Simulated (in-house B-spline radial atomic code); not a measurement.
# Rb⁵⁺: binding energies from hole states

Aim: the cost of two holes at once in Rb⁵⁺, against the sum of the two single holes.

Method: Dirac-Hartree-Fock, average of configuration, Fermi nucleus, basis-set limit. Code: in-house B-spline radial atomic code version 1.

## (1) The atom as given

* element: rubidium (Z = 37)
* charge: +5
* electrons: 32
* configuration: [Ar] 3d10 4s2 4p2
* Hamiltonian: Dirac-Coulomb
* nucleus: Fermi, rms radius 4.204 fm

The outer shells:

[Ar] 3d10 4s2 4p2
```
[Ar] core
3d [↑↓][↑↓][↑↓][↑↓][↑↓]
4s [↑↓]
4p [↑ ][↑ ][  ]
```

The boxes draw the filling by Hund's rule, which heavy ions in jj coupling don't follow; these runs average over all states of the configuration.

The run's settings:

```ini
Z = 37
electrons = 32.0
configuration = [Ar] 3d10 4s2 4p2
hamiltonian = dirac
method = hf
spin_polarised = False
nucleus = fermi
rms_radius = 4.2036
mass_number = 85
atomic_mass = 84.91178973604
speed_of_light = 137.035999084
```

From the earlier run of the reference: total energy -2972.868791 hartree. Levels, eight at most:

```csv
orbital,occupation,energy (eV),<r> (bohr)
3s1/2,2,-411.71,0.5064
3p1/2,2,-336.82,0.5091
3p3/2,4,-327.18,0.5187
3d3/2,4,-197.12,0.5166
3d5/2,6,-195.48,0.5202
4s1/2,2,-100.57,1.347
4p1/2,0.666667,-82.823,1.466
4p3/2,1.33333,-81.580,1.487
```

Single holes known from earlier runs (ΔSCF): 1s 15319.0 eV, 2s 2156.81 eV, 2p1/2 1950.61 eV, 2p3/2 1889.85 eV, 3s 406.19 eV, 3p1/2 331.11 eV, 3p3/2 321.69 eV, 3d5/2 189.65 eV, 4s 100.14 eV, 4p 81.672 eV.

## (2) The 2p3/2 and 3p1/2 holes

In configurations, a minus sign after the shell means j = l − 1/2 and a plus sign j = l + 1/2; the count of electrons follows.

Changes to the settings of step 1:

```diff
@@ -1,4 +1,4 @@
 Z = 37
-electrons = 32.0
-configuration = [Ar] 3d10 4s2 4p2
+electrons = 30.0
+configuration = 1s2 2s2 2p-2 2p+3 3s2 3p-1 3p+4 3d10 4s2 4p2
 hamiltonian = dirac
```

The program writes no log. Results of the run, from its result record (rounded, main fields):

```text
{
  "status": "converged",
  "scf [iteration, energy, orbital gradient]": [
    [1, -2861.87981177, 1.29],
    [2, -2883.78547936, 0.904],
    [3, -2889.06776943, 0.26],
    [4, -2889.57509872, 0.0734],
    [5, -2889.61531324, 0.0323],
    [6, -2889.62399005, 0.00092],
    [7, -2889.62400414, 0.000257],
    [8, -2889.62400461, 9.27e-06],
    [9, -2889.62400461, 3.29e-07]
  ],
  "energy [hartree]": {"total": -2889.62400461, "kinetic": 2975.04100554, "nuclear": -6824.94753359, "coulomb": 1046.61551753, "exact_exchange": -86.3329940811},
  "breit [hartree]": {"gaunt": 1.617694, "retardation": -0.1498793, "frequency_dependence": -0.006866444},
  "qed [hartree]": {"self_energy": 1.165391, "uehling": -0.1225163, "wichmann_kroll": 0.001459552},
  "recoil [hartree]": 0.01392091,
  "total_with_corrections [hartree]": -2887.10480054,
  "orbitals [hartree, bohr; first row names the columns]": [
    ["name", "occ", "eps", "<r>"],
    ["1s1/2", 2.0, -571.96742, 0.040239],
    ["2s1/2", 2.0, -84.875363, 0.1756],
    ["2p1/2", 2.0, -78.020425, 0.15075],
    ["2p3/2", 3.0, -75.870403, 0.15571],
    ["3s1/2", 2.0, -17.942847, 0.49187],
    ["3p1/2", 1.0, -15.442106, 0.48423],
    ["3p3/2", 4.0, -14.924715, 0.49749],
    ["3d3/2", 4.0, -10.119534, 0.47863],
    ["3d5/2", 6.0, -10.140278, 0.48263],
    ["4s1/2", 2.0, -5.3005847, 1.2234],
    ["4p1/2", 0.66667, -4.5631818, 1.3069],
    ["4p3/2", 1.3333, -4.5105734, 1.3156]
  ],
  "sum_r [bohr^k]": {"-1": 184.4588, "1": 14.54074, "2": 12.20896},
  "energy_minus_base [hartree]": 83.2447863,
  "energy_minus_base_with_corrections [hartree]": 83.1504352
}
```

It took 0.88 s on 1 thread, shared host.

energy_minus_base is the energy less that of the reference run.

## (3) The 2s and 4p holes

Changes to the settings of step 2:

```diff
@@ -2,3 +2,3 @@
 electrons = 30.0
-configuration = 1s2 2s2 2p-2 2p+3 3s2 3p-1 3p+4 3d10 4s2 4p2
+configuration = 1s2 2s1 2p6 3s2 3p6 3d10 4s2 4p1
 hamiltonian = dirac
```

Results of the run:

```text
{
  "status": "converged",
  "scf [iteration, energy, orbital gradient]": [
    [1, -2865.29747867, 1.15],
    [2, -2884.09271398, 0.857],
    [3, -2889.35803657, 0.235],
    [4, -2889.81926392, 0.0613],
    [5, -2889.84986947, 0.0302],
    [6, -2889.85802757, 0.00104],
    [7, -2889.85803941, 0.00026],
    [8, -2889.85803982, 1.01e-05],
    [9, -2889.85803982, 3.48e-07]
  ],
  "energy [hartree]": {"total": -2889.85803982, "kinetic": 2970.60767703, "nuclear": -6844.04465146, "coulomb": 1072.2326254, "exact_exchange": -88.6536907877},
  "breit [hartree]": {"gaunt": 1.657716, "retardation": -0.163231, "frequency_dependence": -0.008867416},
  "qed [hartree]": {"self_energy": 1.109548, "uehling": -0.1166556, "wichmann_kroll": 0.001390231},
  "recoil [hartree]": 0.01324769,
  "total_with_corrections [hartree]": -2887.36489152,
  "orbitals [hartree, bohr; first row names the columns]": [
    ["name", "occ", "eps", "<r>"],
    ["1s1/2", 2.0, -570.1871, 0.040278],
    ["2s1/2", 1.0, -84.30539, 0.17682],
    ["2p1/2", 2.0, -76.580239, 0.15095],
    ["2p3/2", 4.0, -74.281838, 0.15493],
    ["3s1/2", 2.0, -17.378312, 0.496],
    ["3p1/2", 2.0, -14.697766, 0.49511],
    ["3p3/2", 4.0, -14.320897, 0.50428],
    ["3d3/2", 4.0, -9.5794793, 0.48887],
    ["3d5/2", 6.0, -9.5102432, 0.49217],
    ["4s1/2", 2.0, -5.062366, 1.2548],
    ["4p1/2", 0.33333, -4.4099596, 1.3354],
    ["4p3/2", 0.66667, -4.3527828, 1.3525]
  ],
  "sum_r [bohr^k]": {"-1": 184.9749, "1": 13.94315, "2": 11.00529},
  "energy_minus_base [hartree]": 83.0107511,
  "energy_minus_base_with_corrections [hartree]": 82.8903442
}
```

Run time: 0.87 s. Hardware: 1 thread, shared host.

## (4) The 3p3/2 and 3p1/2 holes

Changes to the settings of step 3:

```diff
@@ -2,3 +2,3 @@
 electrons = 30.0
-configuration = 1s2 2s1 2p6 3s2 3p6 3d10 4s2 4p1
+configuration = 1s2 2s2 2p6 3s2 3p-1 3p+3 3d10 4s2 4p2
 hamiltonian = dirac
```

Results of the run:

```text
{
  "status": "converged",
  "scf [iteration, energy, orbital gradient]": [
    [1, -2925.45646443, 1.05],
    [2, -2943.20705863, 0.628],
    [3, -2947.16661279, 0.189],
    [4, -2947.55008485, 0.0552],
    [5, -2947.58220463, 0.0233],
    [6, -2947.58863133, 0.000806],
    [7, -2947.58864124, 0.000228],
    [8, -2947.5886416, 1.14e-05],
    [9, -2947.5886416, 3.19e-07]
  ],
  "energy [hartree]": {"total": -2947.5886416, "kinetic": 3032.76614367, "nuclear": -6967.71675641, "coulomb": 1077.99964173, "exact_exchange": -90.6376705932},
  "breit [hartree]": {"gaunt": 1.704239, "retardation": -0.162951, "frequency_dependence": -0.008254508},
  "qed [hartree]": {"self_energy": 1.164798, "uehling": -0.1221986, "wichmann_kroll": 0.001455866},
  "recoil [hartree]": 0.01382704,
  "total_with_corrections [hartree]": -2944.99772546,
  "orbitals [hartree, bohr; first row names the columns]": [
    ["name", "occ", "eps", "<r>"],
    ["1s1/2", 2.0, -568.30077, 0.040268],
    ["2s1/2", 2.0, -83.25595, 0.17678],
    ["2p1/2", 2.0, -75.767268, 0.15232],
    ["2p3/2", 4.0, -73.550044, 0.1563],
    ["3s1/2", 2.0, -17.524634, 0.49826],
    ["3p1/2", 1.0, -15.078436, 0.49255],
    ["3p3/2", 3.0, -14.644405, 0.50509],
    ["3d3/2", 4.0, -9.7831767, 0.49278],
    ["3d5/2", 6.0, -9.7835076, 0.49542],
    ["4s1/2", 2.0, -5.2589136, 1.2328],
    ["4p1/2", 0.66667, -4.5204955, 1.3195],
    ["4p3/2", 1.3333, -4.4642714, 1.3305]
  ],
  "sum_r [bohr^k]": {"-1": 188.3174, "1": 14.43122, "2": 12.28923},
  "energy_minus_base [hartree]": 25.2801493,
  "energy_minus_base_with_corrections [hartree]": 25.2575103
}
```

It took 0.88 s on 1 thread, shared host.

## (5) The 3s and 4s holes

Changes to the settings of step 4:

```diff
@@ -2,3 +2,3 @@
 electrons = 30.0
-configuration = 1s2 2s2 2p6 3s2 3p-1 3p+3 3d10 4s2 4p2
+configuration = 1s2 2s2 2p6 3s1 3p6 3d10 4s1 4p2
 hamiltonian = dirac
```

Results of the run:

```text
{
  "status": "converged",
  "scf [iteration, energy, orbital gradient]": [
    [1, -2933.68300882, 1.55],
    [2, -2948.44169157, 0.704],
    [3, -2953.14226507, 0.196],
    [4, -2953.49854982, 0.0864],
    [5, -2953.5279097, 0.0364],
    [6, -2953.53475878, 0.0145],
    [7, -2953.53520995, 0.00278],
    [8, -2953.53522707, 0.000209],
    [9, -2953.53522726, 0.000107],
    [10, -2953.5352273, 9.64e-06],
    [11, -2953.5352273, 4.02e-06],
    [12, -2953.5352273, 5.14e-07],
    [13, -2953.5352273, 1.3e-07]
  ],
  "energy [hartree]": {"total": -2953.5352273, "kinetic": 3038.35396633, "nuclear": -6996.62192958, "coulomb": 1097.11787141, "exact_exchange": -92.3851354487},
  "breit [hartree]": {"gaunt": 1.722587, "retardation": -0.1665632, "frequency_dependence": -0.008546714},
  "qed [hartree]": {"self_energy": 1.152718, "uehling": -0.1209934, "wichmann_kroll": 0.001441641},
  "recoil [hartree]": 0.01369821,
  "total_with_corrections [hartree]": -2950.94088519,
  "orbitals [hartree, bohr; first row names the columns]": [
    ["name", "occ", "eps", "<r>"],
    ["1s1/2", 2.0, -567.29994, 0.040276],
    ["2s1/2", 2.0, -82.398915, 0.17719],
    ["2p1/2", 2.0, -74.996681, 0.15221],
    ["2p3/2", 4.0, -72.740379, 0.15623],
    ["3s1/2", 1.0, -16.643359, 0.48609],
    ["3p1/2", 2.0, -14.339847, 0.50286],
    ["3p3/2", 4.0, -13.976222, 0.51221],
    ["3d3/2", 4.0, -9.3181724, 0.50197],
    ["3d5/2", 6.0, -9.255114, 0.50522],
    ["4s1/2", 1.0, -5.8063686, 1.2698],
    ["4p1/2", 0.66667, -4.3444271, 1.3473],
    ["4p3/2", 1.3333, -4.2869509, 1.365]
  ],
  "sum_r [bohr^k]": {"-1": 189.0986, "1": 13.93201, "2": 11.33188},
  "energy_minus_base [hartree]": 19.3335636,
  "energy_minus_base_with_corrections [hartree]": 19.3143505
}
```

Wall time 1.2 s (1 thread, shared host).

Radial density 4πr²n(r) and radial functions P(r) = rR(r):

| r (bohr) | 4πr²n | 3s1/2 | 4s1/2 | 4p3/2 |
| --- | --- | --- | --- | --- |
| 0.00308 | 3.968 | 0.1889 | 0.0290 | 0.0022 |
| 0.00453 | 7.494 | 0.2586 | 0.0397 | 0.0046 |
| 0.00667 | 13.48 | 0.3444 | 0.0529 | 0.0095 |
| 0.00982 | 22.52 | 0.4386 | 0.0673 | 0.0193 |
| 0.0145 | 33.87 | 0.5200 | 0.0797 | 0.0384 |
| 0.0213 | 43.53 | 0.5428 | 0.0829 | 0.0725 |
| 0.0313 | 45.94 | 0.4388 | 0.0662 | 0.1289 |
| 0.0461 | 40.56 | 0.1332 | 0.0180 | 0.2098 |
| 0.0679 | 39.51 | -0.3689 | -0.0599 | 0.2950 |
| 0.100 | 50.77 | -0.8481 | -0.1298 | 0.3218 |
| 0.147 | 52.84 | -0.8370 | -0.1118 | 0.1910 |
| 0.217 | 35.87 | 0.0197 | 0.0469 | -0.1415 |
| 0.319 | 34.17 | 1.2324 | 0.2087 | -0.4763 |
| 0.469 | 35.75 | 1.6440 | 0.0494 | -0.4154 |
| 0.691 | 16.72 | 0.9105 | -0.5410 | 0.1993 |
| 1.02 | 5.210 | 0.0550 | -1.0464 | 0.8805 |
| 1.50 | 2.492 | -0.1666 | -0.8435 | 0.9076 |
| 2.20 | 0.3972 | -0.0673 | -0.2872 | 0.3978 |
| 3.25 | 0.007644 | -0.0072 | -0.0301 | 0.0590 |
| 4.78 | 8.220e-06 | -0.0002 | -0.0006 | 0.0020 |

Clear maxima of the radial density (full grid of the record): 0.031, 0.12, 0.39 bohr.

## (6) The 2p1/2 and 3p3/2 holes

Changes to the settings of step 5:

```diff
@@ -2,3 +2,3 @@
 electrons = 30.0
-configuration = 1s2 2s2 2p6 3s1 3p6 3d10 4s1 4p2
+configuration = 1s2 2s2 2p-1 2p+4 3s2 3p-2 3p+3 3d10 4s2 4p2
 hamiltonian = dirac
```

Results of the run:

```text
{
  "status": "converged",
  "scf [iteration, energy, orbital gradient]": [
    [1, -2860.09807589, 1.27],
    [2, -2881.93880914, 0.937],
    [3, -2887.20413776, 0.26],
    [4, -2887.70824324, 0.0728],
    [5, -2887.74799903, 0.0338],
    [6, -2887.75662462, 0.000926],
    [7, -2887.75663907, 0.000242],
    [8, -2887.75663949, 8.7e-06],
    [9, -2887.75663949, 5.15e-07],
    [10, -2887.75663949, 1.34e-08]
  ],
  "energy [hartree]": {"total": -2887.75663949, "kinetic": 2969.27607025, "nuclear": -6816.93432078, "coulomb": 1046.15392045, "exact_exchange": -86.2523094037},
  "breit [hartree]": {"gaunt": 1.584812, "retardation": -0.149891, "frequency_dependence": -0.008238771},
  "qed [hartree]": {"self_energy": 1.169425, "uehling": -0.1224652, "wichmann_kroll": 0.001458888},
  "recoil [hartree]": 0.01393584,
  "total_with_corrections [hartree]": -2885.26760322,
  "orbitals [hartree, bohr; first row names the columns]": [
    ["name", "occ", "eps", "<r>"],
    ["1s1/2", 2.0, -572.13678, 0.040235],
    ["2s1/2", 2.0, -84.89838, 0.17556],
    ["2p1/2", 1.0, -78.40926, 0.15157],
    ["2p3/2", 4.0, -75.785516, 0.1546],
    ["3s1/2", 2.0, -17.936995, 0.49183],
    ["3p1/2", 2.0, -15.257999, 0.48968],
    ["3p3/2", 3.0, -14.987078, 0.49653],
    ["3d3/2", 4.0, -10.161985, 0.48082],
    ["3d5/2", 6.0, -10.096771, 0.48138],
    ["4s1/2", 2.0, -5.2999607, 1.2236],
    ["4p1/2", 0.66667, -4.5685382, 1.3003],
    ["4p3/2", 1.3333, -4.5059851, 1.318]
  ],
  "sum_r [bohr^k]": {"-1": 184.2422, "1": 14.53711, "2": 12.20318},
  "energy_minus_base [hartree]": 85.1121514,
  "energy_minus_base_with_corrections [hartree]": 84.9876325
}
```

Wall time 1 s (1 thread, shared host).

## (7) The 1s and 3d5/2 holes

Changes to the settings of step 6:

```diff
@@ -2,3 +2,3 @@
 electrons = 30.0
-configuration = 1s2 2s2 2p-1 2p+4 3s2 3p-2 3p+3 3d10 4s2 4p2
+configuration = 1s1 2s2 2p6 3s2 3p6 3d-4 3d+5 4s2 4p2
 hamiltonian = dirac
```

Results of the run:

```text
{
  "status": "converged",
  "scf [iteration, energy, orbital gradient]": [
    [1, -2372.76488091, 1.23],
    [2, -2395.47666546, 0.739],
    [3, -2400.83129668, 0.23],
    [4, -2401.34262446, 0.0665],
    [5, -2401.38227237, 0.0277],
    [6, -2401.39107307, 0.000994],
    [7, -2401.39108171, 0.000187],
    [8, -2401.39108195, 5.56e-06],
    [9, -2401.39108195, 3.6e-07]
  ],
  "energy [hartree]": {"total": -2401.39108195, "kinetic": 2465.43394664, "nuclear": -5800.41580166, "coulomb": 1004.70245361, "exact_exchange": -71.111680535},
  "breit [hartree]": {"gaunt": 0.7778888, "retardation": -0.1031311, "frequency_dependence": -0.004781913},
  "qed [hartree]": {"self_energy": 0.677255, "uehling": -0.06977814, "wichmann_kroll": 0.0008314023},
  "recoil [hartree]": 0.01179373,
  "total_with_corrections [hartree]": -2400.10100419,
  "orbitals [hartree, bohr; first row names the columns]": [
    ["name", "occ", "eps", "<r>"],
    ["1s1/2", 1.0, -586.21739, 0.040086],
    ["2s1/2", 2.0, -86.41455, 0.17366],
    ["2p1/2", 2.0, -79.940346, 0.14813],
    ["2p3/2", 4.0, -77.431724, 0.1521],
    ["3s1/2", 2.0, -18.197873, 0.48792],
    ["3p1/2", 2.0, -15.557748, 0.48379],
    ["3p3/2", 4.0, -15.073458, 0.49335],
    ["3d3/2", 4.0, -10.222679, 0.47687],
    ["3d5/2", 5.0, -10.135391, 0.48025],
    ["4s1/2", 2.0, -5.32645, 1.2175],
    ["4p1/2", 0.66667, -4.6064897, 1.2891],
    ["4p3/2", 1.3333, -4.5371972, 1.3074]
  ],
  "sum_r [bohr^k]": {"-1": 156.7684, "1": 14.55529, "2": 12.07518},
  "energy_minus_base [hartree]": 571.477709,
  "energy_minus_base_with_corrections [hartree]": 570.154232
}
```

Run time: 0.89 s. Hardware: 1 thread, shared host.

## (8) The 2s and 3s holes

Changes to the settings of step 7:

```diff
@@ -2,3 +2,3 @@
 electrons = 30.0
-configuration = 1s1 2s2 2p6 3s2 3p6 3d-4 3d+5 4s2 4p2
+configuration = 1s2 2s1 2p6 3s1 3p6 3d10 4s2 4p2
 hamiltonian = dirac
```

Results of the run:

```text
{
  "status": "converged",
  "scf [iteration, energy, orbital gradient]": [
    [1, -2849.50413231, 4.63],
    [2, -2871.72430598, 1.05],
    [3, -2876.69219333, 0.24],
    [4, -2877.19527572, 0.136],
    [5, -2877.23309701, 0.045],
    [6, -2877.24121193, 0.0104],
    [7, -2877.24175867, 0.00433],
    [8, -2877.24175128, 0.000971],
    [9, -2877.24175114, 0.00014],
    [10, -2877.24175115, 1.01e-05],
    [11, -2877.24175115, 2.71e-06],
    [12, -2877.24175115, 1.08e-06],
    [13, -2877.24175115, 1.86e-07]
  ],
  "energy [hartree]": {"total": -2877.24175115, "kinetic": 2957.07436965, "nuclear": -6799.8823122, "coulomb": 1051.04780506, "exact_exchange": -85.4816136664},
  "breit [hartree]": {"gaunt": 1.650323, "retardation": -0.1633778, "frequency_dependence": -0.008981519},
  "qed [hartree]": {"self_energy": 1.099567, "uehling": -0.1157121, "wichmann_kroll": 0.001379063},
  "recoil [hartree]": 0.01312109,
  "total_with_corrections [hartree]": -2874.7654332,
  "orbitals [hartree, bohr; first row names the columns]": [
    ["name", "occ", "eps", "<r>"],
    ["1s1/2", 2.0, -571.13662, 0.04028],
    ["2s1/2", 1.0, -81.392195, 0.17125],
    ["2p1/2", 2.0, -77.424911, 0.15088],
    ["2p3/2", 4.0, -75.12396, 0.15486],
    ["3s1/2", 1.0, -21.906629, 0.5015],
    ["3p1/2", 2.0, -15.196261, 0.49042],
    ["3p3/2", 4.0, -14.811134, 0.49943],
    ["3d3/2", 4.0, -10.194011, 0.47961],
    ["3d5/2", 6.0, -10.122391, 0.48273],
    ["4s1/2", 2.0, -5.2765844, 1.2247],
    ["4p1/2", 0.66667, -4.5703532, 1.2997],
    ["4p3/2", 1.3333, -4.5077435, 1.3166]
  ],
  "sum_r [bohr^k]": {"-1": 183.7813, "1": 14.53917, "2": 12.24288},
  "energy_minus_base [hartree]": 95.6270398,
  "energy_minus_base_with_corrections [hartree]": 95.4898025
}
```

Wall time 1.2 s (1 thread, shared host).

## (9) Binding energies

| two holes | ΔSCF (eV) | less the two single holes (eV) |
| --- | --- | --- |
| 2p3/2 and 3p1/2 | 2265.21 | 44.25 |
| 2s and 4p | 2258.84 | 20.35 |
| 3p3/2 and 3p1/2 | 687.91 | 35.11 |
| 3s and 4s | 526.09 | 19.76 |
| 2p1/2 and 3p3/2 | 2316.02 | 43.72 |
| 1s and 3d5/2 | 15550.7 | 42.04 |
| 2s and 3s | 2602.14 | 39.14 |

What this shows: Two holes cost more than the sum of each, because the second electron leaves a more charged ion. The excess runs from 19.8 eV (3s and 4s) to 44.2 eV (2p3/2 and 3p1/2); it tends to be largest where both holes are compact. Two partly filled shells share a symmetry and can mix in the average, which may lower the energy, in these hole states: 2p3/2 and 3p1/2; 3p3/2 and 3p1/2; 3s and 4s; 2p1/2 and 3p3/2; 2s and 3s; 2p1/2; 2p3/2; 3p1/2; 3p3/2. Values are for the free ion, measured from the vacuum level.
